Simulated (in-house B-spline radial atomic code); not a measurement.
# Rn⁵⁺: excited configurations

Wanted: excitation energies of Rn⁵⁺ as differences of total energies (ΔSCF).

The numbers are computed with in-house B-spline radial atomic code version 1 (scalar-relativistic (spin-free one-electron X2C) PBE0, spin-polarised, spherical density, exact exchange averaged over the configuration, Fermi nucleus, basis-set limit), except any that are marked as measured or tabulated.

## (1) Starting point

- element: radon (Z = 86)
- charge: +5
- electrons: 81
- configuration: [Xe] 4f14 5d10 6s2 6p1
- Hamiltonian: scalar-relativistic (X2C)
- nucleus: Fermi, rms radius 5.691 fm

The outer shells:

[Xe] 4f14 5d10 6s2 6p1
```
[Xe] core
4f [↑↓][↑↓][↑↓][↑↓][↑↓][↑↓][↑↓]
5d [↑↓][↑↓][↑↓][↑↓][↑↓]
6s [↑↓]
6p [↑ ][  ][  ]
```

Where spins are not typed, each open shell is filled with up spins first.

Settings of the run:

```ini
Z = 86
electrons = 81.0
configuration = [Xe] 4f14 5d10 6s2 6p1
hamiltonian = x2c
method = pbe0
spin_polarised = True
nucleus = fermi
rms_radius = 5.6915
mass_number = 222
atomic_mass = 222.017576017
speed_of_light = 137.035999084
exact_exchange = averaged over the configuration
```

The reference is known from an earlier run: -23556.914178 hartree in all. Up to eight levels, counted from the top:

```
orbital  occupation  energy (eV)  <r> (bohr)
5s down           1      -264.52      0.7710
  5p up           3      -190.83      0.8680
5p down           3      -190.67      0.8677
  5d up           5      -105.14       1.062
5d down           5      -104.89       1.058
  6s up           1      -75.238       1.721
6s down           1      -73.831       1.716
  6p up           1      -57.290       2.021
```

## (2) Configuration [Xe] 4f14 5d10 6s1 6p2

The settings differ from step 1 so:

```diff
@@ -2,3 +2,3 @@
 electrons = 81.0
-configuration = [Xe] 4f14 5d10 6s2 6p1
+configuration = [Xe] 4f14 5d10 6s1 6p2
 hamiltonian = x2c
```

Command:

```bash
> python run_scf.py task.json out
```

One command runs all members of the session, one after another, from task.json.

Main fields of the result record, rounded:

```text
{
  "status": "converged",
  "scf [iteration, energy, orbital gradient]": [
    [1, -23550.6006728, 1.06],
    [2, -23555.2661449, 0.259],
    [3, -23556.278184, 0.0614],
    [4, -23556.3429668, 0.0192],
    [5, -23556.3500348, 0.00717],
    [6, -23556.3510016, 0.000702],
    [7, -23556.351006, 0.000292],
    [8, -23556.3510077, 2.06e-05],
    [9, -23556.3510078, 1.24e-06],
    [10, -23556.3510078, 4.54e-08]
  ],
  "energy [hartree]": {"total": -23556.3510078, "kinetic": 27941.8172652, "nuclear": -59894.0128733, "coulomb": 8823.80781499, "exact_exchange": -105.41301391, "xc": -322.550200722},
  "orbitals [hartree, bohr; first row names the columns]": [
    ["name", "occ", "eps", "<r>"],
    ["1s up", 1.0, -3617.1554, 0.014143],
    ["1s down", 1.0, -3617.1481, 0.014143],
    ["2s up", 1.0, -661.84274, 0.062296],
    ["2s down", 1.0, -661.83908, 0.062296],
    ["2p up", 3.0, -565.11488, 0.057255],
    ["2p down", 3.0, -565.11101, 0.057256],
    ["3s up", 1.0, -164.70705, 0.16248],
    ["3s down", 1.0, -164.70189, 0.16248],
    ["3p up", 3.0, -137.10195, 0.16487],
    ["3p down", 3.0, -137.0974, 0.16487],
    ["3d up", 5.0, -109.03866, 0.15053],
    ["3d down", 5.0, -109.03569, 0.15053],
    ["4s up", 1.0, -41.31177, 0.35653],
    ["4s down", 1.0, -41.302822, 0.35655],
    ["4p up", 3.0, -32.174912, 0.38009],
    ["4p down", 3.0, -32.167277, 0.38007],
    ["4d up", 5.0, -21.665093, 0.3985],
    ["4d down", 5.0, -21.658847, 0.39845],
    ["5s up", 1.0, -9.7911961, 0.77073],
    ["5s down", 1.0, -9.7682363, 0.77118],
    ["5p up", 3.0, -7.0771022, 0.86802],
    ["5p down", 3.0, -7.0566496, 0.86603],
    ["4f up", 7.0, -10.396618, 0.40697],
    ["4f down", 7.0, -10.39065, 0.40688],
    ["5d up", 5.0, -3.9276267, 1.0628],
    ["5d down", 5.0, -3.8939127, 1.0519],
    ["6s up", 1.0, -2.848756, 1.7157],
    ["6p up", 2.0, -2.1680854, 2.0007]
  ],
  "sum_r [bohr^k]": {"-1": 728.4322, "1": 39.02597, "2": 37.67184},
  "energy_minus_base [hartree]": 0.5631703
}
```

Wall time 0.64 s (1 thread, shared host).

energy_minus_base is the energy less that of the reference run.

## (3) Run with [Xe] 4f14 5d9 6s2 6p2

The settings differ from step 2 so:

```diff
@@ -2,3 +2,3 @@
 electrons = 81.0
-configuration = [Xe] 4f14 5d10 6s1 6p2
+configuration = [Xe] 4f14 5d9 6s2 6p2
 hamiltonian = x2c
```

Result record:

```text
{
  "status": "converged",
  "scf [iteration, energy, orbital gradient]": [
    [1, -23549.0939648, 1.06],
    [2, -23554.0502907, 0.256],
    [3, -23555.0986657, 0.0612],
    [4, -23555.1680834, 0.0198],
    [5, -23555.1757447, 0.00732],
    [6, -23555.1767653, 0.000722],
    [7, -23555.1767702, 0.000326],
    [8, -23555.1767721, 2.01e-05],
    [9, -23555.1767722, 1.3e-06],
    [10, -23555.1767722, 8.69e-08]
  ],
  "energy [hartree]": {"total": -23555.1767721, "kinetic": 27941.8641188, "nuclear": -59876.2239399, "coulomb": 8806.59227712, "exact_exchange": -105.174023058, "xc": -322.235205092},
  "orbitals [hartree, bohr; first row names the columns]": [
    ["name", "occ", "eps", "<r>"],
    ["1s up", 1.0, -3617.3817, 0.014143],
    ["1s down", 1.0, -3617.3782, 0.014143],
    ["2s up", 1.0, -662.08908, 0.062296],
    ["2s down", 1.0, -662.08061, 0.062295],
    ["2p up", 3.0, -565.36098, 0.057256],
    ["2p down", 3.0, -565.35164, 0.057255],
    ["3s up", 1.0, -164.9433, 0.16248],
    ["3s down", 1.0, -164.93807, 0.16247],
    ["3p up", 3.0, -137.33826, 0.16487],
    ["3p down", 3.0, -137.33194, 0.16487],
    ["3d up", 5.0, -109.278, 0.15053],
    ["3d down", 5.0, -109.27013, 0.15053],
    ["4s up", 1.0, -41.541131, 0.35649],
    ["4s down", 1.0, -41.529255, 0.35651],
    ["4p up", 3.0, -32.403124, 0.38005],
    ["4p down", 3.0, -32.391029, 0.38005],
    ["4d up", 5.0, -21.893205, 0.39843],
    ["4d down", 5.0, -21.879981, 0.39848],
    ["5s up", 1.0, -10.002114, 0.76875],
    ["5s down", 1.0, -9.9482501, 0.76819],
    ["5p up", 3.0, -7.2735433, 0.86358],
    ["5p down", 3.0, -7.2094349, 0.86255],
    ["4f up", 7.0, -10.62362, 0.40677],
    ["4f down", 7.0, -10.611917, 0.40649],
    ["5d up", 5.0, -4.0892617, 1.0483],
    ["5d down", 4.0, -4.0341053, 1.0436],
    ["6s up", 1.0, -2.9088308, 1.6925],
    ["6s down", 1.0, -2.7915845, 1.6881],
    ["6p up", 2.0, -2.2081235, 1.9726]
  ],
  "sum_r [bohr^k]": {"-1": 728.2315, "1": 39.44374, "2": 38.92292},
  "energy_minus_base [hartree]": 1.73740592
}
```

Run time: 0.7 s. Hardware: 1 thread, shared host.

## (4) Configuration [Xe] 4f13 5d10 6s2 6p1 7d1

The settings differ from step 3 so:

```diff
@@ -2,3 +2,3 @@
 electrons = 81.0
-configuration = [Xe] 4f14 5d9 6s2 6p2
+configuration = [Xe] 4f13 5d10 6s2 6p1 7d1
 hamiltonian = x2c
```

Result record:

```text
{
  "status": "converged",
  "scf [iteration, energy, orbital gradient]": [
    [1, -23539.1039802, 1.06],
    [2, -23545.0636683, 0.313],
    [3, -23547.000106, 0.0744],
    [4, -23547.0881654, 0.022],
    [5, -23547.0974461, 0.00853],
    [6, -23547.0985943, 0.0011],
    [7, -23547.0986124, 0.00049],
    [8, -23547.0986166, 1.32e-05],
    [9, -23547.0986166, 1.02e-06],
    [10, -23547.0986166, 3.36e-08]
  ],
  "energy [hartree]": {"total": -23547.0986166, "kinetic": 27935.3623705, "nuclear": -59800.2062027, "coulomb": 8743.60466056, "exact_exchange": -104.625424938, "xc": -321.234020101},
  "orbitals [hartree, bohr; first row names the columns]": [
    ["name", "occ", "eps", "<r>"],
    ["1s up", 1.0, -3618.2776, 0.014143],
    ["1s down", 1.0, -3618.2757, 0.014143],
    ["2s up", 1.0, -663.03829, 0.062299],
    ["2s down", 1.0, -663.03514, 0.062299],
    ["2p up", 3.0, -566.30307, 0.05726],
    ["2p down", 3.0, -566.29941, 0.057259],
    ["3s up", 1.0, -166.00808, 0.16249],
    ["3s down", 1.0, -165.96239, 0.16246],
    ["3p up", 3.0, -138.40148, 0.16488],
    ["3p down", 3.0, -138.3517, 0.16485],
    ["3d up", 5.0, -110.33149, 0.15055],
    ["3d down", 5.0, -110.28661, 0.1505],
    ["4s up", 1.0, -42.465977, 0.35559],
    ["4s down", 1.0, -42.390569, 0.35566],
    ["4p up", 3.0, -33.293229, 0.37868],
    ["4p down", 3.0, -33.218152, 0.37879],
    ["4d up", 5.0, -22.758191, 0.39606],
    ["4d down", 5.0, -22.676035, 0.39627],
    ["5s up", 1.0, -10.457654, 0.76084],
    ["5s down", 1.0, -10.43121, 0.76164],
    ["5p up", 3.0, -7.6748701, 0.85249],
    ["5p down", 3.0, -7.6533819, 0.85306],
    ["4f up", 7.0, -11.498275, 0.40118],
    ["4f down", 6.0, -11.43056, 0.40163],
    ["5d up", 5.0, -4.4222727, 1.026],
    ["5d down", 5.0, -4.4026785, 1.0241],
    ["6s up", 1.0, -3.1055059, 1.6546],
    ["6s down", 1.0, -3.0435844, 1.6514],
    ["6p up", 1.0, -2.3875492, 1.9182],
    ["7d up", 1.0, -0.86873968, 4.5914]
  ],
  "sum_r [bohr^k]": {"-1": 727.3504, "1": 42.18469, "2": 57.75946},
  "energy_minus_base [hartree]": 9.81556148
}
```

Run time: 0.77 s. Hardware: 1 thread, shared host.

## (5) [Xe] 4f14 5d10 5f1 6s2

The settings differ from step 4 so:

```diff
@@ -2,3 +2,3 @@
 electrons = 81.0
-configuration = [Xe] 4f13 5d10 6s2 6p1 7d1
+configuration = [Xe] 4f14 5d10 5f1 6s2
 hamiltonian = x2c
```

Result record:

```text
{
  "status": "converged",
  "scf [iteration, energy, orbital gradient]": [
    [1, -23550.2019916, 1.06],
    [2, -23554.6896522, 0.261],
    [3, -23556.0809308, 0.0584],
    [4, -23556.1581772, 0.0177],
    [5, -23556.1650711, 0.00707],
    [6, -23556.1663679, 0.000692],
    [7, -23556.1663734, 0.000253],
    [8, -23556.166375, 2.02e-05],
    [9, -23556.166375, 1.13e-06],
    [10, -23556.166375, 3.86e-08]
  ],
  "energy [hartree]": {"total": -23556.166375, "kinetic": 27942.0283576, "nuclear": -59901.1512843, "coulomb": 8830.95736946, "exact_exchange": -105.392345751, "xc": -322.608472029},
  "orbitals [hartree, bohr; first row names the columns]": [
    ["name", "occ", "eps", "<r>"],
    ["1s up", 1.0, -3617.0809, 0.014143],
    ["1s down", 1.0, -3617.0811, 0.014143],
    ["2s up", 1.0, -661.76149, 0.062295],
    ["2s down", 1.0, -661.7617, 0.062295],
    ["2p up", 3.0, -565.03424, 0.057255],
    ["2p down", 3.0, -565.03446, 0.057255],
    ["3s up", 1.0, -164.61508, 0.16248],
    ["3s down", 1.0, -164.61339, 0.16248],
    ["3p up", 3.0, -137.00973, 0.16487],
    ["3p down", 3.0, -137.00794, 0.16487],
    ["3d up", 5.0, -108.94798, 0.15053],
    ["3d down", 5.0, -108.94643, 0.15053],
    ["4s up", 1.0, -41.216839, 0.35653],
    ["4s down", 1.0, -41.215754, 0.35653],
    ["4p up", 3.0, -32.079565, 0.38008],
    ["4p down", 3.0, -32.078665, 0.38009],
    ["4d up", 5.0, -21.570748, 0.39846],
    ["4d down", 5.0, -21.569809, 0.39846],
    ["5s up", 1.0, -9.6878416, 0.77137],
    ["5s down", 1.0, -9.6821209, 0.7709],
    ["5p up", 3.0, -6.9774073, 0.86886],
    ["5p down", 3.0, -6.9677983, 0.86789],
    ["4f up", 7.0, -10.302431, 0.40689],
    ["4f down", 7.0, -10.300308, 0.40689],
    ["5d up", 5.0, -3.8367084, 1.0632],
    ["5d down", 5.0, -3.8180557, 1.0603],
    ["5f up", 1.0, -1.3442604, 1.9098],
    ["6s up", 1.0, -2.7263868, 1.7226],
    ["6s down", 1.0, -2.6971439, 1.7223]
  ],
  "sum_r [bohr^k]": {"-1": 728.5206, "1": 38.71492, "2": 36.52384},
  "energy_minus_base [hartree]": 0.747803028
}
```

Wall time 0.62 s (1 thread, shared host).

## (6) [Kr] 4d10 4f14 5s2 5p5 5d10 6s2 6p1 7d1

The settings differ from step 5 so:

```diff
@@ -2,3 +2,3 @@
 electrons = 81.0
-configuration = [Xe] 4f14 5d10 5f1 6s2
+configuration = [Kr] 4d10 4f14 5s2 5p5 5d10 6s2 6p1 7d1
 hamiltonian = x2c
```

Result record:

```text
{
  "status": "converged",
  "scf [iteration, energy, orbital gradient]": [
    [1, -23543.5074424, 1.07],
    [2, -23549.2265642, 0.271],
    [3, -23550.4710897, 0.0688],
    [4, -23550.5497781, 0.0215],
    [5, -23550.558766, 0.00815],
    [6, -23550.5598925, 0.000757],
    [7, -23550.559898, 0.000417],
    [8, -23550.5599008, 1.54e-05],
    [9, -23550.5599008, 1.39e-06],
    [10, -23550.5599008, 2.78e-08]
  ],
  "energy [hartree]": {"total": -23550.5599008, "kinetic": 27935.9590768, "nuclear": -59838.0161568, "coulomb": 8778.2691362, "exact_exchange": -104.913584067, "xc": -321.858372929},
  "orbitals [hartree, bohr; first row names the columns]": [
    ["name", "occ", "eps", "<r>"],
    ["1s up", 1.0, -3617.819, 0.014143],
    ["1s down", 1.0, -3617.8075, 0.014143],
    ["2s up", 1.0, -662.47123, 0.062295],
    ["2s down", 1.0, -662.46458, 0.062295],
    ["2p up", 3.0, -565.74753, 0.057254],
    ["2p down", 3.0, -565.73643, 0.057255],
    ["3s up", 1.0, -165.31668, 0.16247],
    ["3s down", 1.0, -165.308, 0.16247],
    ["3p up", 3.0, -137.71191, 0.16486],
    ["3p down", 3.0, -137.70087, 0.16487],
    ["3d up", 5.0, -109.6492, 0.15052],
    ["3d down", 5.0, -109.6412, 0.15052],
    ["4s up", 1.0, -41.909272, 0.35647],
    ["4s down", 1.0, -41.891465, 0.35649],
    ["4p up", 3.0, -32.770339, 0.38],
    ["4p down", 3.0, -32.750913, 0.38009],
    ["4d up", 5.0, -22.259332, 0.39832],
    ["4d down", 5.0, -22.243455, 0.39816],
    ["4f up", 7.0, -10.988041, 0.40643],
    ["4f down", 7.0, -10.972497, 0.40602],
    ["5s up", 1.0, -10.330077, 0.76687],
    ["5s down", 1.0, -10.228899, 0.76693],
    ["5p up", 3.0, -7.5868114, 0.85996],
    ["5p down", 2.0, -7.5195219, 0.86067],
    ["5d up", 5.0, -4.375532, 1.0368],
    ["5d down", 5.0, -4.3115648, 1.0384],
    ["6s up", 1.0, -3.0927786, 1.6615],
    ["6s down", 1.0, -3.0250196, 1.661],
    ["6p up", 1.0, -2.3774397, 1.9265],
    ["7d up", 1.0, -0.86594369, 4.608]
  ],
  "sum_r [bohr^k]": {"-1": 727.7888, "1": 42.04658, "2": 57.88018},
  "energy_minus_base [hartree]": 6.35427725
}
```

Run time: 0.77 s. Hardware: 1 thread, shared host.

## (7) Configuration [Xe] 4f14 5d10 6s1 6p1 6f1

The settings differ from step 6 so:

```diff
@@ -2,3 +2,3 @@
 electrons = 81.0
-configuration = [Kr] 4d10 4f14 5s2 5p5 5d10 6s2 6p1 7d1
+configuration = [Xe] 4f14 5d10 6s1 6p1 6f1
 hamiltonian = x2c
```

Result record:

```text
{
  "status": "converged",
  "scf [iteration, energy, orbital gradient]": [
    [1, -23548.9803711, 1.06],
    [2, -23553.8958292, 0.252],
    [3, -23554.878754, 0.0637],
    [4, -23554.9417642, 0.0211],
    [5, -23554.9491142, 0.00732],
    [6, -23554.9499959, 0.000607],
    [7, -23554.9499997, 0.000283],
    [8, -23554.9500013, 1.05e-05],
    [9, -23554.9500013, 1.27e-06],
    [10, -23554.9500013, 1.18e-07]
  ],
  "energy [hartree]": {"total": -23554.9500013, "kinetic": 27940.247218, "nuclear": -59874.2214707, "coulomb": 8806.6827699, "exact_exchange": -105.310624346, "xc": -322.347894218},
  "orbitals [hartree, bohr; first row names the columns]": [
    ["name", "occ", "eps", "<r>"],
    ["1s up", 1.0, -3617.3838, 0.014143],
    ["1s down", 1.0, -3617.378, 0.014143],
    ["2s up", 1.0, -662.06344, 0.062295],
    ["2s down", 1.0, -662.06034, 0.062295],
    ["2p up", 3.0, -565.33581, 0.057255],
    ["2p down", 3.0, -565.33319, 0.057255],
    ["3s up", 1.0, -164.92239, 0.16248],
    ["3s down", 1.0, -164.91756, 0.16248],
    ["3p up", 3.0, -137.31708, 0.16487],
    ["3p down", 3.0, -137.31318, 0.16487],
    ["3d up", 5.0, -109.25436, 0.15053],
    ["3d down", 5.0, -109.25162, 0.15053],
    ["4s up", 1.0, -41.524827, 0.35652],
    ["4s down", 1.0, -41.517296, 0.35654],
    ["4p up", 3.0, -32.387507, 0.38008],
    ["4p down", 3.0, -32.381653, 0.38007],
    ["4d up", 5.0, -21.877989, 0.39847],
    ["4d down", 5.0, -21.87298, 0.39843],
    ["5s up", 1.0, -9.9965922, 0.77073],
    ["5s down", 1.0, -9.9766913, 0.77096],
    ["5p up", 3.0, -7.2819465, 0.86759],
    ["5p down", 3.0, -7.2634743, 0.86561],
    ["4f up", 7.0, -10.609347, 0.40689],
    ["4f down", 7.0, -10.604135, 0.40683],
    ["5d up", 5.0, -4.1282938, 1.0576],
    ["5d down", 5.0, -4.097082, 1.0496],
    ["6s up", 1.0, -2.9850063, 1.6904],
    ["6p up", 1.0, -2.2940613, 1.9665],
    ["6f up", 1.0, -0.8485836, 4.0347]
  ],
  "sum_r [bohr^k]": {"-1": 728.2025, "1": 40.95876, "2": 51.26432},
  "energy_minus_base [hartree]": 1.96417673
}
```

It took 0.67 s on 1 thread, shared host.

## (8) All configurations in order

| net move | configuration | 2|M_S|+1 | energy above the reference (eV) | largest <r> (bohr) |
| --- | --- | --- | --- | --- |
| 6s → 6p | [Xe] 4f14 5d10 6s1 6p2 | 4 | 15.325 | 2.00 |
| 6p → 5f | [Xe] 4f14 5d10 5f1 6s2 | 2 | 20.349 | 1.91 |
| 5d → 6p | [Xe] 4f14 5d9 6s2 6p2 | 4 | 47.277 | 1.97 |
| 6s → 6f | [Xe] 4f14 5d10 6s1 6p1 6f1 | 4 | 53.448 | 4.03 |
| 5p → 7d | [Kr] 4d10 4f14 5s2 5p5 5d10 6s2 6p1 7d1 | 4 | 172.91 | 4.61 |
| 4f → 7d | [Xe] 4f13 5d10 6s2 6p1 7d1 | 4 | 267.10 | 4.59 |

The lowest of them is 6s → 6p at 15.325 eV and the highest 4f → 7d at 267.10 eV. 2 of them lie more than 60 % above minus the reference's highest level (57.290 eV), in the range where a state can decay by emitting an electron. The reference has 2|M_S|+1 = 2; 5 of the configurations differ from it in spin. These are spherical averages at the typed spins, not spectroscopic levels.
